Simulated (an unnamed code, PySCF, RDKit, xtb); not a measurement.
# Which structure has the formula CH4GeS?, part 2 of 2

Only the formula CH4GeS is given. Aim: find the structure of lowest free energy at 298.15 K, then its properties.

xtb, the unnamed code and PySCF; isolated molecules.

## Step 10: c956 at CCSD(T)/def2-TZVP

Input file input.yaml:

```yaml
basis:
  gaussian:
    orbitals: def2-TZVP
crystal:
  periodic: [false, false, false]
  atoms:
    - {symbol: C, position_ang: [0.084012, -1.027072, 0.205690]}
    - {symbol: Ge, position_ang: [0.565576, 0.847310, -0.308792]}
    - {symbol: S, position_ang: [-1.405375, 1.798151, 0.192483]}
    - {symbol: H, position_ang: [-0.190216, -1.072164, 1.273847]}
    - {symbol: H, position_ang: [-2.084734, 0.708366, 0.627108]}
    - {symbol: H, position_ang: [-0.783841, -1.378166, -0.378589]}
    - {symbol: H, position_ang: [0.925859, -1.715155, 0.031461]}
correlation:
  method: ccsd_t
  frozen_orbitals: {C: 1, S: 5, H: 0, Ge: 9}
```

Started as:

```bash
dft run input.yaml --threads 1 --pin off --max-ram 2610MiB --events-out events.jsonl --progress --plain --runs-dir runs
```

The program printed, cut to the lines that bear on the results:

```text
Warning: RAYON_NUM_THREADS=1 ignored (pool sized by the plan → 1); use --threads N
Functional definition: HF
  name "HF"
[...]
942 factors; integrals over basis functions are off by at most 1.1e-3 eV
[...]
mean field -68385.84476046 eV, -2513.1334413563 hartree, gradient 1.5e-6 eV, S^2 0.000000; 0 other end points of the search recorded, 0 dependent functions left out
15 core orbitals not correlated: weight in the atoms' cores, before any rotation towards them, 1.000 or more for the frozen orbitals, at most 0.000 for the correlated occupied ones
reference -68385.84476046 eV, -2513.1334413563 hartree; 14, 14 occupied and 111, 111 virtual orbitals, 942 factors
second order -15.67271585 eV of doubles, -0.00000000 eV of singles
cycle   1  -16.08520292 eV  change   -4.1e-1 eV  update   9.9e-2
[...]
cycle  10  -16.64674798 eV  change    1.3e-5 eV  update   1.5e-5
perturbative correction -0.71912040 eV, -0.0264271873 hartree
Total energy: -68403.21062884 eV, -2513.7716252483 hartree
```

Run time: 25 s. Hardware: 1 thread of Intel Xeon Platinum 8488C (Sapphire Rapids), shared host; peak memory 0.81 GiB.

## Step 11: The ranking

Energies in kcal/mol from c747a; G adds the thermal terms to the CCSD(T)/def2-TZVP energy. The columns left of the relaxed level are at the tight-binding geometries.

```tsv
label	SMILES	spin	GFN2-xTB	HF/STO-3G	r2SCAN-D4/def2-SVP	r2SCAN-D4/def2-SVP, relaxed	HF/def2-TZVP	MP2/def2-TZVP	CCSD(T)/def2-TZVP	G	share at equilibrium	T1
c747a	[CH3][Ge][SH] ‡	singlet	0.0	0.0	0.0	0.0	0.0	0.0	0.0	0.0	97.2 %	0.014
c956	[CH3][Ge][SH] ‡	singlet	1.2	2.7	2.1	2.0	1.6	1.7	1.5	2.1	2.8 %	0.014
c408	[CH2]1[SH][GeH]1 ‡	singlet	33.8	33.7	33.1	32.8	36.5	32.0	32.3	32.4	< 0.1 %	0.013
```

‡ marks the bonded skeleton alone, with all bonds drawn single: no Lewis structure was assigned that passes a check against the bond lengths.

Lowest found: c747a, `[CH3][Ge][SH]` ‡, a singlet of point group C1. Bond lengths: C1–Ge2 1.997 Å, Ge2–S3 2.236 Å, C1–H4 1.103 Å, C1–H5 1.106 Å, C1–H6 1.100 Å, S3–H7 1.353 Å. Angles: C1–Ge2–S3 94.3°, Ge2–C1–H4 109.5°, Ge2–C1–H5 107.2°, Ge2–C1–H6 115.5°, Ge2–S3–H7 96.7°, H4–C1–H5 106.3°, H4–C1–H6 109.5°, H5–C1–H6 108.4°.

```xyz
7

C    -0.5321    2.1565   -0.1845
Ge   -1.2767    0.3264   -0.4744
S     0.0405   -0.1153   -2.2270
H    -1.3530    2.8536    0.0536
H     0.1081    2.1105    0.7160
H     0.0649    2.5629   -1.0147
H    -0.4028   -1.3754   -2.4442
```

‡ marks the bonded skeleton alone, with all bonds drawn single: no Lewis structure was assigned that passes a check against the bond lengths.

## Step 12: Density, orbitals and dipole (PBE0/def2-TZVPD)

Input file input.yaml:

```yaml
crystal:
  periodic: [false, false, false]
  atoms:
    - symbol: C
      position_ang: [-0.532069, 2.156469, -0.184479]
    - symbol: Ge
      position_ang: [-1.276740, 0.326352, -0.474436]
    - symbol: S
      position_ang: [0.040523, -0.115287, -2.226964]
    - symbol: H
      position_ang: [-1.353020, 2.853567, 0.053588]
    - symbol: H
      position_ang: [0.108107, 2.110533, 0.715959]
    - symbol: H
      position_ang: [0.064937, 2.562934, -1.014685]
    - symbol: H
      position_ang: [-0.402820, -1.375391, -2.444194]
basis:
  gaussian:
    orbitals: def2-TZVPD
hamiltonian:
  xc: pbe0
output: {forces: true, orbitals: {seedname: orbitals}}
```

Started as:

```bash
dft run input.yaml --threads 1 --pin off --max-ram 2610MiB --events-out events.jsonl --progress --plain --runs-dir runs
```

The program printed, cut to the lines that bear on the results:

```text
Warning: RAYON_NUM_THREADS=1 ignored (pool sized by the plan → 1); use --threads N
Functional definition: PBE0
  name "PBE0"
[...]
1119 factors; their error is unknown
[...]
mean field -68444.82697769 eV, -2515.3009978601 hartree, gradient 7.7e-6 eV, S^2 0.000000; 0 other end points of the search recorded, 0 dependent functions left out
[...]
reference -68444.82701932 eV, -2515.3009993900 hartree; 29, 29 occupied and 144, 144 virtual orbitals, 1119 factors
[...]
Atom 2 at     0.040523    -0.115287    -2.226964 Å, force    -0.152631    -0.215116     0.052635 eV/Å
Atom 3 at    -1.353020     2.853567     0.053588 Å, force     0.215206    -0.195767    -0.077231 eV/Å
Atom 4 at     0.108107     2.110533     0.715959 Å, force    -0.162300     0.001307    -0.239754 eV/Å
Atom 5 at     0.064937     2.562934    -1.014685 Å, force    -0.184626    -0.131736     0.233897 eV/Å
Atom 6 at    -0.402820    -1.375391    -2.444194 Å, force     0.076659     0.230077     0.044552 eV/Å
Dipole moment:    -0.100355     0.046071     0.151675 e Å
```

Run time: 6.3 s. Hardware: 1 thread of Intel Xeon Platinum 8488C (Sapphire Rapids), shared host.

## Step 13: Frequencies after a tight-binding relaxation (GFN2-xTB)

Input file start.xyz:

```xyz
7
c747a
C     -0.532069     2.156469    -0.184479
Ge    -1.276740     0.326352    -0.474436
S      0.040523    -0.115287    -2.226964
H     -1.353020     2.853567     0.053588
H      0.108107     2.110533     0.715959
H      0.064937     2.562934    -1.014685
H     -0.402820    -1.375391    -2.444194
```

Started as:

```bash
xtb start.xyz --gfn 2 --ohess tight
```

The program printed, cut to the lines that bear on the results:

```text
[...]
         ::                     SUMMARY                     ::
         :::::::::::::::::::::::::::::::::::::::::::::::::::::
         :: total energy              -9.387348304335 Eh    ::
         :: gradient norm              0.000263441117 Eh/a0 ::
         :: HOMO-LUMO gap              3.045833845016 eV    ::
         ::.................................................::
         :: SCC energy                -9.455785363356 Eh    ::
         :: -> isotropic ES           -0.002509284131 Eh    ::
         :: -> anisotropic ES          0.001036750140 Eh    ::
         :: -> anisotropic XC          0.003111097777 Eh    ::
         :: -> dispersion             -0.003771583588 Eh    ::
         :: repulsion energy           0.068437059021 Eh    ::
         :: add. restraining           0.000000000000 Eh    ::
         :: total charge              -0.000000000000 e     ::
         :::::::::::::::::::::::::::::::::::::::::::::::::::::
[...]
          | TOTAL ENERGY               -9.387348304335 Eh   |
          | TOTAL ENTHALPY             -9.337614371988 Eh   |
          | TOTAL FREE ENERGY          -9.374098565504 Eh   |
          | GRADIENT NORM               0.000263412022 Eh/α |
[...]
```

## Step 14: Electronic excitations (TD-CAM-B3LYP/def2-SVPD)

An in-house driver calls PySCF's response routines at TD-CAM-B3LYP/def2-SVPD; it has no typed input.

The program printed:

```text
coarse grid: 28800 points
cycle   1  E = -2515.3691779370  dE = -6.619e-01  |g| = 4.638e-01  |ddm| = 2.711e+00
cycle   2  E = -2515.3650697326  dE =  4.108e-03  |g| = 5.093e-01  |ddm| = 1.003e+00
cycle   3  E = -2515.4162448495  dE = -5.118e-02  |g| = 1.686e-02  |ddm| = 5.240e-01
cycle   4  E = -2515.4163619135  dE = -1.171e-04  |g| = 1.010e-02  |ddm| = 5.053e-02
cycle   5  E = -2515.4163945309  dE = -3.262e-05  |g| = 3.190e-03  |ddm| = 1.771e-02
cycle   6  E = -2515.4163981857  dE = -3.655e-06  |g| = 6.350e-04  |ddm| = 5.803e-03
final grid: 57480 points
cycle   7  E = -2515.4163909923  dE = -1.860e-07  |g| = 4.278e-04  |ddm| = 2.193e-03
cycle   8  E = -2515.4163910248  dE = -3.247e-08  |g| = 3.336e-04  |ddm| = 9.952e-04
cycle   9  E = -2515.4163910557  dE = -3.093e-08  |g| = 5.180e-05  |ddm| = 4.017e-04
cycle  10  E = -2515.4163910569  dE = -1.207e-09  |g| = 1.680e-05  |ddm| = 1.128e-04
cycle  11  E = -2515.4163910572  dE = -2.847e-10  |g| = 2.724e-06  |ddm| = 1.008e-04
converged SCF energy = -2515.4163910572

Static polarisability (au): isotropic 70.855, principal 54.393 69.168 89.003

Singlet excitations
state   eV       nm        f      main configurations
  1   3.2001    387.4   0.01635   H->L 0.99
  2   4.8786    254.1   0.02658   H-1->L 0.89
  3   5.0365    246.2   0.00025   H-2->L 0.98
  4   5.9809    207.3   0.33147   H->L+1 0.81
  5   6.0933    203.5   0.01099   H->L+2 0.86
  6   6.5754    188.6   0.00518   H-1->L+2 0.57, H-1->L+1 0.11, H-1->L+3 0.10
  7   6.6679    185.9   0.04306   H-1->L+1 0.81, H-1->L+2 0.16
  8   6.7387    184.0   0.19567   H->L+3 0.84

Triplet excitations (Tamm-Dancoff, eV): 2.1578 3.8730 4.6713
```

The roots found:

```tsv
excited state	energy (eV)	strength
1	3.200	0.0163
2	4.879	0.0266
3	5.037	0.0003
4	5.981	0.3315
5	6.093	0.0110
6	6.575	0.0052
7	6.668	0.0431
8	6.739	0.1957
```

## Step 15: NMR shieldings (GIAO PBE0/pcSseg-1)

An in-house driver calls PySCF's response routines at GIAO PBE0/pcSseg-1; it has no typed input.

The program printed:

```text
coarse grid: 28800 points
cycle   1  E = -2514.9485486452  dE = -6.837e-01  |g| = 8.833e-01  |ddm| = 2.451e+00
cycle   2  E = -2514.8589605679  dE =  8.959e-02  |g| = 1.018e+00  |ddm| = 1.349e+00
cycle   3  E = -2515.0212710458  dE = -1.623e-01  |g| = 1.425e-01  |ddm| = 1.001e+00
cycle   4  E = -2515.0270307189  dE = -5.760e-03  |g| = 4.997e-02  |ddm| = 2.653e-01
cycle   5  E = -2515.0277984074  dE = -7.677e-04  |g| = 1.078e-02  |ddm| = 6.789e-02
cycle   6  E = -2515.0278304859  dE = -3.208e-05  |g| = 2.795e-03  |ddm| = 1.168e-02
cycle   7  E = -2515.0278320292  dE = -1.543e-06  |g| = 4.143e-04  |ddm| = 2.798e-03
final grid: 57480 points
cycle   8  E = -2515.0278322006  dE = -2.427e-08  |g| = 4.596e-04  |ddm| = 1.373e-03
cycle   9  E = -2515.0278321914  dE =  9.181e-09  |g| = 5.639e-04  |ddm| = 1.101e-03
cycle  10  E = -2515.0278322441  dE = -5.271e-08  |g| = 5.830e-05  |ddm| = 5.609e-04
cycle  11  E = -2515.0278322449  dE = -7.990e-10  |g| = 1.012e-05  |ddm| = 7.164e-05
converged SCF energy = -2515.0278322449

GIAO shielding tensors (ppm)
atom      isotropic    diamagn.    paramagn.     s11        s22        s33       span
  0 C      148.979     252.131    -103.152     94.315    168.758    183.863     89.549
  1 Ge     142.261    2754.741   -2612.480  -1409.182    419.467   1416.498   2825.681
  2 S      231.232    1057.414    -826.181   -444.803    560.055    578.445   1023.248
  3 H       29.392      28.580       0.812     26.602     27.693     33.880      7.278
  4 H       30.479      30.231       0.248     26.871     28.737     35.828      8.957
  5 H       28.968      29.711      -0.743     24.939     28.220     33.745      8.806
  6 H       25.404      29.383      -3.979     22.448     23.550     30.214      7.766
```

Isotropic shieldings (absolute, not shifts):

```tsv
atoms	shielding (ppm)
C1	149.0
Ge2	142.3
S3	231.2
H4	29.39
H5	30.48
H6	28.97
H7	25.40
```

## Step 16: The cation at the same geometry (PBE0/def2-TZVPD)

Input file input.yaml:

```yaml
crystal:
  periodic: [false, false, false]
  atoms:
    - {symbol: C, position_ang: [-0.532069, 2.156469, -0.184479]}
    - {symbol: Ge, position_ang: [-1.276740, 0.326352, -0.474436]}
    - {symbol: S, position_ang: [0.040523, -0.115287, -2.226964]}
    - {symbol: H, position_ang: [-1.353020, 2.853567, 0.053588]}
    - {symbol: H, position_ang: [0.108107, 2.110533, 0.715959]}
    - {symbol: H, position_ang: [0.064937, 2.562934, -1.014685]}
    - {symbol: H, position_ang: [-0.402820, -1.375391, -2.444194]}
basis:
  gaussian: {orbitals: def2-TZVPD}
hamiltonian: {xc: pbe0}
total_charge: 1
magnetization: {spin_polarized: true, initial_magnetization: 1}
```

Started as:

```bash
dft run input.yaml --threads 1 --pin off --max-ram 2610MiB --events-out events.jsonl --progress --plain --runs-dir runs
```

The program printed, cut to the lines that bear on the results:

```text
Warning: RAYON_NUM_THREADS=1 ignored (pool sized by the plan → 1); use --threads N
[... 2 set-up lines as earlier in the session ...]
[...]
1119 factors; their error is unknown
[...]
mean field -68436.14108827 eV, -2514.9817973115 hartree, gradient 5.0e-5 eV, S^2 0.756701; 2 other end points of the search recorded, 0 dependent functions left out
reference -68436.14111819 eV, -2514.9817984109 hartree; 29, 28 occupied and 144, 145 virtual orbitals, 1119 factors
Total energy: -68436.14111819 eV, -2514.9817984109 hartree
```

Wall time 12 s (1 thread of Intel Xeon Platinum 8488C (Sapphire Rapids), shared host); peak memory 0.51 GiB.

Difference from the parent: 8.69 eV.

## Step 17: The anion at the same geometry (PBE0/def2-TZVPD)

input.yaml, as its differences from that of step 16:

```diff
@@ -1 +1,3 @@
+basis:
+  gaussian: {orbitals: def2-TZVPD}
 crystal:
@@ -10,6 +12,5 @@
     - {symbol: H, position_ang: [-0.402820, -1.375391, -2.444194]}
-basis:
-  gaussian: {orbitals: def2-TZVPD}
-hamiltonian: {xc: pbe0}
-total_charge: 1
 magnetization: {spin_polarized: true, initial_magnetization: 1}
+hamiltonian: {xc: {name: PBE0}}
+scf: {lower_state_search: "off"}
+total_charge: -1
```

Started as:

```bash
dft run input.yaml --threads 1 --pin off --max-ram 2610MiB --events-out events.jsonl --progress --plain --runs-dir runs
```

The program printed, cut to the lines that bear on the results:

```text
Warning: RAYON_NUM_THREADS=1 ignored (pool sized by the plan → 1); use --threads N
[... 2 set-up lines as earlier in the session ...]
[...]
1119 factors; their error is unknown
[...]
mean field -68445.30858112 eV, -2515.3186964596 hartree, gradient 9.9e-6 eV, S^2 0.756078; 0 other end points of the search recorded, 0 dependent functions left out
reference -68445.30862240 eV, -2515.3186979768 hartree; 30, 29 occupied and 143, 144 virtual orbitals, 1119 factors
Total energy: -68445.30862240 eV, -2515.3186979768 hartree
Checks for a lower state left out: stability, starts, cluster_reference, orbital_swaps, neighbouring_geometries, increment
```

Wall time 5.7 s (1 thread of Intel Xeon Platinum 8488C (Sapphire Rapids), shared host).

Parent less the species with the added electron: 0.48 eV.

## Step 18: The triplet at the same geometry (PBE0/def2-TZVPD)

Input file input.yaml:

```yaml
basis:
  gaussian:
    orbitals: def2-TZVPD
crystal:
  periodic: [false, false, false]
  atoms:
    - symbol: C
      position_ang: [-0.532069, 2.156469, -0.184479]
    - symbol: Ge
      position_ang: [-1.276740, 0.326352, -0.474436]
    - symbol: S
      position_ang: [0.040523, -0.115287, -2.226964]
    - symbol: H
      position_ang: [-1.353020, 2.853567, 0.053588]
    - symbol: H
      position_ang: [0.108107, 2.110533, 0.715959]
    - symbol: H
      position_ang: [0.064937, 2.562934, -1.014685]
    - symbol: H
      position_ang: [-0.402820, -1.375391, -2.444194]
magnetization:
  spin_polarized: true
  initial_magnetization: 2
hamiltonian:
  xc: {name: PBE0}
```

Started as:

```bash
dft run input.yaml --threads 1 --pin off --max-ram 2610MiB --events-out events.jsonl --progress --plain --runs-dir runs
```

The program printed, cut to the lines that bear on the results:

```text
Warning: RAYON_NUM_THREADS=1 ignored (pool sized by the plan → 1); use --threads N
[... 2 set-up lines as earlier in the session ...]
[...]
1119 factors; their error is unknown
[...]
mean field -68442.69211049 eV, -2515.2225429376 hartree, gradient 4.5e-5 eV, S^2 2.004175; 0 other end points of the search recorded, 0 dependent functions left out
reference -68442.69215179 eV, -2515.2225444553 hartree; 30, 28 occupied and 143, 145 virtual orbitals, 1119 factors
Total energy: -68442.69215179 eV, -2515.2225444553 hartree
```

Run time: 7.8 s. Hardware: 1 thread of Intel Xeon Platinum 8488C (Sapphire Rapids), shared host; peak memory 0.52 GiB.

It lies 2.13 eV above the singlet.

## Step 19: Stability of the closed-shell solution (PBE0/def2-SVP)

Input file calc.py:

```python
from pyscf import gto, dft

mol = gto.M(
    atom=[
    ('C', (-0.532069, 2.156469, -0.184479)),
    ('Ge', (-1.276740, 0.326352, -0.474436)),
    ('S', (0.040523, -0.115287, -2.226964)),
    ('H', (-1.353020, 2.853567, 0.053588)),
    ('H', (0.108107, 2.110533, 0.715959)),
    ('H', (0.064937, 2.562934, -1.014685)),
    ('H', (-0.402820, -1.375391, -2.444194)),
],
    basis='def2-svp',
    verbose=3,
    max_memory=1860,
)

myscf = dft.RKS(mol, xc='pbe0')
myscf = myscf.density_fit(auxbasis='def2-universal-jkfit')
myscf.max_cycle = 100
myscf.grids.level = 3
myscf.kernel()
if not myscf.converged:
    myscf = myscf.newton().run(myscf.mo_coeff, myscf.mo_occ)

energy = myscf.e_tot
print(f'total energy: {energy:.8f} hartree')
mo_i, mo_e, stable_i, stable_e = myscf.stability(internal=True, external=True, return_status=True)
print('stable: internal', stable_i, 'external', stable_e)
```

Started as:

```bash
OMP_NUM_THREADS=1 python calc.py
```

The program printed:

```text
converged SCF energy = -2514.85605723177
total energy: -2514.85605723 hartree
<class 'pyscf.df.df_jk.DFRKS'> wavefunction is stable in the internal stability analysis
<class 'pyscf.df.df_jk.DFRKS'> wavefunction is stable in the real -> complex stability analysis
<class 'pyscf.df.df_jk.DFRKS'> wavefunction is stable in the RHF/RKS -> UHF/UKS stability analysis
stable: internal True external True
```

## Step 20: Results

The summary covers parts 1 to 2.

```
                                                     quantity                                                                    value
                                       lowest structure found                                             [CH3][Ge][SH] ‡, singlet, C1
                                                next finalist                       [CH3][Ge][SH] ‡, singlet, 2.1 kcal/mol higher in G
                    share at equilibrium, among the finalists                                                                   97.2 %
                                                       funnel  33 starts, 24 minima at GFN2-xTB, 7 screening runs, 3 relaxed, 3 ranked
harmonic wavenumbers, lowest and highest (r2SCAN-D4/def2-SVP)                                                         38 and 3152 cm⁻¹
                          rotational constants, same geometry                                             0.3245, 0.1239, 0.09119 cm⁻¹
                              dipole moment (PBE0/def2-TZVPD)                                                                   0.90 D
                                HOMO energy (PBE0/def2-TZVPD)                                                                 -6.67 eV
                                LUMO energy (PBE0/def2-TZVPD)                                                                 -2.24 eV
                              HOMO–LUMO gap (PBE0/def2-TZVPD)                                                                  4.43 eV
                   lowest excitation (TD-CAM-B3LYP/def2-SVPD)                                                      3.20 eV (f = 0.016)
                 strongest of the states computed, same level                                                      5.98 eV (f = 0.331)
          lowest triplet excitation, same level, Tamm-Dancoff                                                                  2.16 eV
                                   vertical ionisation energy                                                                  8.69 eV
                                   vertical electron affinity                                                                  0.48 eV
                                vertical triplet less singlet                                                                 +2.13 eV
```

In words: The lowest structure found is `[CH3][Ge][SH]` ‡. The next finalist is drawn with the same bonds. GFN2-xTB, HF/STO-3G, r2SCAN-D4/def2-SVP, r2SCAN-D4/def2-SVP, relaxed, HF/def2-TZVP and MP2/def2-TZVP already put its bonding pattern lowest among the structures in one piece. The search is not exhaustive (a finite list of starts, one conformer a finalist), so a lower isomer can't be ruled out. Patterns outside the rules of the enumeration were met only by chance. The lowest isomer need not be the one that is made and kept in a bottle, which depends on barriers.

‡ marks the bonded skeleton alone, with all bonds drawn single: no Lewis structure was assigned that passes a check against the bond lengths.
